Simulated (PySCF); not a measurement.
# C6O6W: NMR shieldings

Aim: compute the NMR shieldings of C6O6W (`[O+]#[C-]->[W](<-[C-]#[O+])(<-[C-]#[O+])(<-[C-]#[O+])(<-[C-]#[O+])<-[C-]#[O+]`).

Computed with PySCF 2.14.0 and routines of our own; the level stands in each step. Atoms count from 0.

3 further runs of the same task are left out: 3 for a basis unfit for spin-orbit shieldings.

### 1 The system as given

13 atoms, charge 0, multiplicity 1; geometry from: GFN2-xTB.

### 2 NMR shieldings: PBE/pcSseg-1 W:x2c-TZVPall-2c, spin-free

The job: settings as JSON, then the geometry in Å.

```
{"job": {"xc": "PBE", "basis": {"default": "pcSseg-1", "W": "x2c-TZVPall-2c"}, "rel": "sf", "kind": "hnmr"}, "charge": 0, "multiplicity": 1}
W      0.000500    -0.000490    -0.000290
C     -0.010280    -0.003130     2.009990
O     -0.018110    -0.004550     3.146920
C      0.009800     0.003590    -2.010640
O      0.015880     0.007930    -3.147280
C      2.010990     0.008450     0.005920
O      3.147770     0.013510     0.007530
C     -2.009940    -0.009170    -0.007770
O     -3.146620    -0.014910    -0.011960
C     -0.009640     2.009920     0.002960
O     -0.017310     3.146580     0.005540
C      0.010810    -2.010480    -0.001370
O      0.016160    -3.147280     0.000450
```

Level: PBE/pcSseg-1 W:x2c-TZVPall-2c GIAO NMR shielding, spin-free X2C, Gaussian nuclei, gas phase.

Run with:

```sh
$ OMP_NUM_THREADS=1 python heavy_run.py task.json out
```

One launch serves the whole session: the jobs run in the order shown.

The program printed:

```text
spin-free SCF
coarse grid: 71096 points
cycle   1  E = -16821.8752006942  dE =  3.041e+00  |g| = 3.059e+00  |ddm| = 4.161e+00
cycle   2  E = -16784.4971981934  dE =  3.738e+01  |g| = 1.401e+01  |ddm| = 1.615e+01
cycle   3  E = -16822.3433670706  dE = -3.785e+01  |g| = 2.805e+00  |ddm| = 1.390e+01
cycle   4  E = -16823.0746183720  dE = -7.313e-01  |g| = 1.655e+00  |ddm| = 2.122e+00
cycle   5  E = -16823.5189534303  dE = -4.443e-01  |g| = 5.296e-01  |ddm| = 8.965e-01
cycle   6  E = -16823.5635642090  dE = -4.461e-02  |g| = 6.897e-02  |ddm| = 3.820e-01
cycle   7  E = -16823.5639380832  dE = -3.739e-04  |g| = 5.081e-02  |ddm| = 8.152e-02
cycle   8  E = -16823.5643355560  dE = -3.975e-04  |g| = 2.604e-02  |ddm| = 4.266e-02
cycle   9  E = -16823.5644831663  dE = -1.476e-04  |g| = 4.463e-03  |ddm| = 2.408e-02
cycle  10  E = -16823.5644854765  dE = -2.310e-06  |g| = 3.032e-03  |ddm| = 5.774e-03
final grid: 150088 points
cycle  11  E = -16823.5470256188  dE =  2.015e-05  |g| = 9.567e-03  |ddm| = 1.357e-02
cycle  12  E = -16823.5468071411  dE =  2.185e-04  |g| = 3.075e-02  |ddm| = 3.761e-02
cycle  13  E = -16823.5470463663  dE = -2.392e-04  |g| = 3.369e-03  |ddm| = 2.945e-02
cycle  14  E = -16823.5470485041  dE = -2.138e-06  |g| = 3.866e-04  |ddm| = 2.102e-03
cycle  15  E = -16823.5470485202  dE = -1.617e-08  |g| = 2.358e-04  |ddm| = 4.542e-04
cycle  16  E = -16823.5470485324  dE = -1.212e-08  |g| = 1.503e-05  |ddm| = 1.773e-04
cycle  17  E = -16823.5470485324  dE = -7.276e-12  |g| = 1.353e-05  |ddm| = 1.720e-05
converged SCF energy = -16823.5470485324
check of the scalar solution
cycle   1  E = -16823.5470485327  dE = -1.682e+04  |FDS-SDF| = 1.353e-05
cycle   2  E = -16823.5470485323  dE =  4.329e-10  |FDS-SDF| = 3.858e-05
converged, E = -16823.5470485323

Field gradients (au) and densities at the nuclei (bohr^-3)
atom        Vxx        Vyy        Vzz        centre      nuclear mean
  0 W     -0.0037    -0.0084     0.0121    1380154.343    1304493.245
  1 C      0.3413     0.3415    -0.6828        115.269        115.269
  2 O      0.1334     0.1338    -0.2672        282.745        282.745
  3 C      0.3414     0.3416    -0.6830        115.269        115.269
  4 O      0.1341     0.1345    -0.2686        282.745        282.745
  5 C      0.3414     0.3416    -0.6830        115.269        115.269
  6 O      0.1338     0.1342    -0.2681        282.745        282.745
  7 C      0.3414     0.3416    -0.6830        115.269        115.269
  8 O      0.1340     0.1344    -0.2684        282.745        282.745
  9 C      0.3413     0.3417    -0.6830        115.269        115.269
 10 O      0.1339     0.1346    -0.2685        282.745        282.745
 11 C      0.3413     0.3416    -0.6828        115.269        115.269
 12 O      0.1335     0.1343    -0.2677        282.745        282.745
without picture change
  0 W                            0.0147                   3594017.914

Core orbital energies (eV)
atom   shell        mean    spread
  0 W  1s       -69254.774   0.000
  0 W  2s       -11950.967   0.000
  0 W  3s        -2751.517   0.000
  0 W  4s         -565.847   0.000
  0 W  5s          -77.636   0.000
  0 W  6s          -19.219   0.000
  0 W  2p       -10488.050   0.000
  0 W  3p        -2316.035   0.000
  0 W  4p         -422.259   0.000
  0 W  5p          -42.618   0.002
  0 W  3d        -1797.893   0.014
  0 W  4d         -235.861   0.057
  0 W  4f          -31.328   0.112

Shielding tensors (ppm)
atom      isotropic    diamagn.    paramagn.     s11        s22        s33       span
  0 W      5095.17     8911.44    -3816.26    5094.53    5095.22    5095.77       1.24
  1 C       -16.81      255.06     -271.87    -160.63    -160.61     270.81     431.44
  2 O       -64.75      401.04     -465.79    -273.70    -273.63     353.09     626.79
  3 C       -16.73      255.06     -271.79    -160.51    -160.49     270.82     431.33
  4 O       -64.58      401.04     -465.62    -273.45    -273.37     353.07     626.52
  5 C       -16.78      255.06     -271.83    -160.57    -160.55     270.79     431.36
  6 O       -64.71      401.04     -465.75    -273.60    -273.54     353.01     626.61
  7 C       -16.73      255.06     -271.80    -160.53    -160.51     270.83     431.36
  8 O       -64.57      401.04     -465.61    -273.47    -273.42     353.17     626.64
  9 C       -16.72      255.06     -271.78    -160.51    -160.49     270.85     431.36
 10 O       -64.56      401.04     -465.60    -273.51    -273.37     353.19     626.70
 11 C       -16.77      255.06     -271.83    -160.56    -160.54     270.79     431.36
 12 O       -64.65      401.04     -465.68    -273.52    -273.38     352.96     626.49
```

It took 69 s on 1 thread of Arm Neoverse V2, shared host; peak memory 1.5 GiB.

### 3 NMR shieldings: PBE/pcSseg-1 W:x2c-TZVPall-2c in water, spin-free

Settings changed since step 2:

```diff
@@ -1,2 +1,2 @@
-{"job": {"xc": "PBE", "basis": {"default": "pcSseg-1", "W": "x2c-TZVPall-2c"}, "rel": "sf", "kind": "hnmr"}, "charge": 0, "multiplicity": 1}
+{"job": {"xc": "PBE", "basis": {"default": "pcSseg-1", "W": "x2c-TZVPall-2c"}, "rel": "sf", "solvent": "water", "kind": "hnmr"}, "charge": 0, "multiplicity": 1}
 W      0.000500    -0.000490    -0.000290
```

Method: PBE/pcSseg-1 W:x2c-TZVPall-2c GIAO NMR shielding, spin-free X2C, Gaussian nuclei, IEF-PCM water.

The program printed:

```text
spin-free SCF
coarse grid: 71096 points
cycle   1  E = -16821.9441204756  dE =  2.972e+00  |g| = 3.000e+00  |ddm| = 4.161e+00
cycle   2  E = -16790.8037541973  dE =  3.114e+01  |g| = 1.307e+01  |ddm| = 1.401e+01
cycle   3  E = -16822.5333434044  dE = -3.173e+01  |g| = 2.572e+00  |ddm| = 1.170e+01
cycle   4  E = -16823.1875286485  dE = -6.542e-01  |g| = 1.452e+00  |ddm| = 1.948e+00
cycle   5  E = -16823.5366310152  dE = -3.491e-01  |g| = 4.520e-01  |ddm| = 8.153e-01
cycle   6  E = -16823.5683489251  dE = -3.172e-02  |g| = 6.240e-02  |ddm| = 3.195e-01
cycle   7  E = -16823.5690058828  dE = -6.570e-04  |g| = 2.473e-02  |ddm| = 5.564e-02
cycle   8  E = -16823.5691171497  dE = -1.113e-04  |g| = 9.101e-03  |ddm| = 2.324e-02
cycle   9  E = -16823.5691294556  dE = -1.231e-05  |g| = 3.825e-03  |ddm| = 5.876e-03
cycle  10  E = -16823.5691321783  dE = -2.723e-06  |g| = 3.637e-04  |ddm| = 2.737e-03
final grid: 150088 points
cycle  11  E = -16823.5516970179  dE = -2.485e-07  |g| = 1.081e-03  |ddm| = 7.473e-03
cycle  12  E = -16823.5516935287  dE =  3.489e-06  |g| = 4.347e-03  |ddm| = 4.044e-03
cycle  13  E = -16823.5516972439  dE = -3.715e-06  |g| = 3.572e-04  |ddm| = 3.040e-03
cycle  14  E = -16823.5516972542  dE = -1.028e-08  |g| = 2.432e-04  |ddm| = 3.902e-04
cycle  15  E = -16823.5516972661  dE = -1.195e-08  |g| = 1.548e-05  |ddm| = 1.616e-04
cycle  16  E = -16823.5516972660  dE =  8.367e-11  |g| = 2.387e-05  |ddm| = 2.637e-05
converged SCF energy = -16823.5516972660
check of the scalar solution
cycle   1  E = -16823.5516972660  dE = -1.682e+04  |FDS-SDF| = 2.387e-05
cycle   2  E = -16823.5516972654  dE =  6.185e-10  |FDS-SDF| = 6.606e-05
converged, E = -16823.5516972654

Field gradients (au) and densities at the nuclei (bohr^-3)
atom        Vxx        Vyy        Vzz        centre      nuclear mean
  0 W     -0.0039    -0.0084     0.0122    1380154.425    1304493.323
  1 C      0.3446     0.3448    -0.6893        115.273        115.273
  2 O      0.1189     0.1193    -0.2382        282.716        282.715
  3 C      0.3447     0.3449    -0.6896        115.273        115.273
  4 O      0.1196     0.1200    -0.2396        282.716        282.716
  5 C      0.3447     0.3448    -0.6895        115.273        115.273
  6 O      0.1193     0.1197    -0.2390        282.716        282.716
  7 C      0.3447     0.3448    -0.6895        115.273        115.273
  8 O      0.1195     0.1199    -0.2394        282.716        282.716
  9 C      0.3446     0.3449    -0.6896        115.273        115.273
 10 O      0.1194     0.1201    -0.2395        282.716        282.716
 11 C      0.3445     0.3448    -0.6894        115.273        115.273
 12 O      0.1190     0.1197    -0.2387        282.716        282.715
without picture change
  0 W                            0.0148                   3594018.129

Core orbital energies (eV)
atom   shell        mean    spread
  0 W  1s       -69254.446   0.000
  0 W  2s       -11950.640   0.000
  0 W  3s        -2751.190   0.000
  0 W  4s         -565.519   0.000
  0 W  5s          -77.308   0.000
  0 W  6s          -18.872   0.000
  0 W  2p       -10487.723   0.000
  0 W  3p        -2315.708   0.000
  0 W  4p         -421.931   0.000
  0 W  5p          -42.289   0.002
  0 W  3d        -1797.566   0.014
  0 W  4d         -235.533   0.057
  0 W  4f          -31.001   0.112

Shielding tensors (ppm)
atom      isotropic    diamagn.    paramagn.     s11        s22        s33       span
  0 W      5066.39     8911.54    -3845.15    5065.75    5066.43    5066.99       1.24
  1 C       -18.02      254.91     -272.93    -162.01    -162.00     269.95     431.96
  2 O       -57.60      401.50     -459.10    -263.32    -263.25     353.79     617.11
  3 C       -17.94      254.91     -272.85    -161.89    -161.88     269.96     431.86
  4 O       -57.46      401.50     -458.97    -263.12    -263.04     353.77     616.89
  5 C       -17.99      254.91     -272.90    -161.95    -161.94     269.94     431.89
  6 O       -57.58      401.50     -459.08    -263.25    -263.19     353.70     616.96
  7 C       -17.94      254.92     -272.86    -161.91    -161.90     269.98     431.89
  8 O       -57.45      401.51     -458.95    -263.13    -263.07     353.86     616.99
  9 C       -17.93      254.92     -272.84    -161.90    -161.88     269.99     431.89
 10 O       -57.44      401.50     -458.95    -263.18    -263.04     353.89     617.07
 11 C       -17.98      254.91     -272.89    -161.94    -161.93     269.93     431.88
 12 O       -57.50      401.50     -459.00    -263.15    -263.01     353.66     616.81
```

Wall time 79 s (1 thread of Arm Neoverse V2, shared host); peak memory 1.5 GiB.

### 4 NMR shieldings: PBE/pcSseg-1 W:x2c-TZVPall-2c in dichloromethane, spin-free

Settings changed since step 3:

```diff
@@ -1,2 +1,2 @@
-{"job": {"xc": "PBE", "basis": {"default": "pcSseg-1", "W": "x2c-TZVPall-2c"}, "rel": "sf", "solvent": "water", "kind": "hnmr"}, "charge": 0, "multiplicity": 1}
+{"job": {"xc": "PBE", "basis": {"default": "pcSseg-1", "W": "x2c-TZVPall-2c"}, "rel": "sf", "solvent": "dichloromethane", "kind": "hnmr"}, "charge": 0, "multiplicity": 1}
 W      0.000500    -0.000490    -0.000290
```

Level: PBE/pcSseg-1 W:x2c-TZVPall-2c GIAO NMR shielding, spin-free X2C, Gaussian nuclei, IEF-PCM dichloromethane.

The program printed:

```text
spin-free SCF
coarse grid: 71096 points
cycle   1  E = -16821.9332959087  dE =  2.983e+00  |g| = 3.009e+00  |ddm| = 4.161e+00
cycle   2  E = -16789.8215698831  dE =  3.211e+01  |g| = 1.322e+01  |ddm| = 1.428e+01
cycle   3  E = -16822.5037296221  dE = -3.268e+01  |g| = 2.610e+00  |ddm| = 1.198e+01
cycle   4  E = -16823.1703279362  dE = -6.666e-01  |g| = 1.484e+00  |ddm| = 1.976e+00
cycle   5  E = -16823.5340128789  dE = -3.637e-01  |g| = 4.637e-01  |ddm| = 8.285e-01
cycle   6  E = -16823.5675540666  dE = -3.354e-02  |g| = 6.297e-02  |ddm| = 3.296e-01
cycle   7  E = -16823.5681907245  dE = -6.367e-04  |g| = 2.754e-02  |ddm| = 5.862e-02
cycle   8  E = -16823.5683272998  dE = -1.366e-04  |g| = 1.055e-02  |ddm| = 2.518e-02
cycle   9  E = -16823.5683444555  dE = -1.716e-05  |g| = 4.001e-03  |ddm| = 6.802e-03
cycle  10  E = -16823.5683474843  dE = -3.029e-06  |g| = 3.763e-04  |ddm| = 2.974e-03
final grid: 150088 points
cycle  11  E = -16823.5509115850  dE = -2.470e-07  |g| = 1.093e-03  |ddm| = 7.492e-03
cycle  12  E = -16823.5509080072  dE =  3.578e-06  |g| = 4.396e-03  |ddm| = 4.086e-03
cycle  13  E = -16823.5509118143  dE = -3.807e-06  |g| = 3.749e-04  |ddm| = 3.071e-03
cycle  14  E = -16823.5509118252  dE = -1.093e-08  |g| = 2.602e-04  |ddm| = 4.247e-04
cycle  15  E = -16823.5509118392  dE = -1.400e-08  |g| = 1.430e-05  |ddm| = 1.803e-04
cycle  16  E = -16823.5509118391  dE =  8.004e-11  |g| = 2.350e-05  |ddm| = 2.284e-05
converged SCF energy = -16823.5509118391
check of the scalar solution
cycle   1  E = -16823.5509118394  dE = -1.682e+04  |FDS-SDF| = 2.350e-05
cycle   2  E = -16823.5509118385  dE =  8.222e-10  |FDS-SDF| = 6.647e-05
converged, E = -16823.5509118385

Field gradients (au) and densities at the nuclei (bohr^-3)
atom        Vxx        Vyy        Vzz        centre      nuclear mean
  0 W     -0.0038    -0.0084     0.0122    1380154.411    1304493.309
  1 C      0.3440     0.3442    -0.6882        115.272        115.272
  2 O      0.1214     0.1217    -0.2431        282.721        282.720
  3 C      0.3441     0.3443    -0.6884        115.272        115.272
  4 O      0.1221     0.1224    -0.2445        282.721        282.721
  5 C      0.3441     0.3443    -0.6884        115.272        115.272
  6 O      0.1218     0.1222    -0.2440        282.721        282.721
  7 C      0.3441     0.3443    -0.6884        115.272        115.272
  8 O      0.1220     0.1223    -0.2443        282.721        282.721
  9 C      0.3440     0.3444    -0.6884        115.272        115.272
 10 O      0.1218     0.1226    -0.2444        282.721        282.721
 11 C      0.3440     0.3443    -0.6882        115.272        115.272
 12 O      0.1214     0.1222    -0.2436        282.721        282.720
without picture change
  0 W                            0.0148                   3594018.091

Core orbital energies (eV)
atom   shell        mean    spread
  0 W  1s       -69254.495   0.000
  0 W  2s       -11950.689   0.000
  0 W  3s        -2751.239   0.000
  0 W  4s         -565.568   0.000
  0 W  5s          -77.357   0.000
  0 W  6s          -18.924   0.000
  0 W  2p       -10487.772   0.000
  0 W  3p        -2315.757   0.000
  0 W  4p         -421.980   0.000
  0 W  5p          -42.338   0.002
  0 W  3d        -1797.615   0.014
  0 W  4d         -235.582   0.057
  0 W  4f          -31.050   0.112

Shielding tensors (ppm)
atom      isotropic    diamagn.    paramagn.     s11        s22        s33       span
  0 W      5071.35     8911.52    -3840.17    5070.71    5071.39    5071.96       1.24
  1 C       -17.81      254.93     -272.74    -161.77    -161.76     270.10     431.87
  2 O       -58.81      401.43     -460.24    -265.09    -265.02     353.67     618.75
  3 C       -17.73      254.94     -272.67    -161.65    -161.64     270.11     431.77
  4 O       -58.68      401.42     -460.10    -264.88    -264.80     353.65     618.53
  5 C       -17.77      254.94     -272.71    -161.71    -161.70     270.08     431.79
  6 O       -58.80      401.42     -460.22    -265.02    -264.96     353.58     618.60
  7 C       -17.73      254.94     -272.67    -161.67    -161.65     270.13     431.79
  8 O       -58.66      401.43     -460.09    -264.89    -264.84     353.74     618.63
  9 C       -17.72      254.94     -272.66    -161.65    -161.64     270.14     431.80
 10 O       -58.66      401.43     -460.08    -264.94    -264.80     353.77     618.71
 11 C       -17.77      254.94     -272.70    -161.70    -161.69     270.08     431.78
 12 O       -58.72      401.42     -460.14    -264.92    -264.78     353.54     618.46
```

Wall time 79 s (1 thread of Arm Neoverse V2, shared host); peak memory 1.6 GiB.

### 5 Shieldings side by side

```csv
run,W0,O2,O12,O6,O8,O4,O10,time
"step 2, PBE/pcSseg-1 W:x2c-TZVPall-2c, spin-free",5095.2,-64.7,-64.6,-64.7,-64.6,-64.6,-64.6,69 s
"step 3, PBE/pcSseg-1 W:x2c-TZVPall-2c in water, spin-free",5066.4,-57.6,-57.5,-57.6,-57.4,-57.5,-57.4,79 s
"step 4, PBE/pcSseg-1 W:x2c-TZVPall-2c in dichloromethane, spin-free",5071.4,-58.8,-58.7,-58.8,-58.7,-58.7,-58.7,79 s
```

### 6 Results

| quantity | value |
| --- | --- |
| shieldings (step 2, PBE/pcSseg-1 W:x2c-TZVPall-2c, spin-free) | W0 5095.2, C1 -16.8, O2 -64.7, C3 -16.7, O4 -64.6, C5 -16.8, O6 -64.7, C7 -16.7, O8 -64.6, C9 -16.7, O10 -64.6, C11 -16.8, O12 -64.6 ppm |
| shieldings (step 3, PBE/pcSseg-1 W:x2c-TZVPall-2c in water, spin-free) | W0 5066.4, C1 -18.0, O2 -57.6, C3 -17.9, O4 -57.5, C5 -18.0, O6 -57.6, C7 -17.9, O8 -57.4, C9 -17.9, O10 -57.4, C11 -18.0, O12 -57.5 ppm |
| shieldings (step 4, PBE/pcSseg-1 W:x2c-TZVPall-2c in dichloromethane, spin-free) | W0 5071.4, C1 -17.8, O2 -58.8, C3 -17.7, O4 -58.7, C5 -17.8, O6 -58.8, C7 -17.7, O8 -58.7, C9 -17.7, O10 -58.7, C11 -17.8, O12 -58.7 ppm |

In words: W0 moves most between the runs, by 29 ppm; the labels say what changes from run to run. No run holds spin-orbit coupling, which is large for shieldings at and beside heavy atoms. The geometry comes from tight binding, which is rough for metal atoms, and these values hang on it.
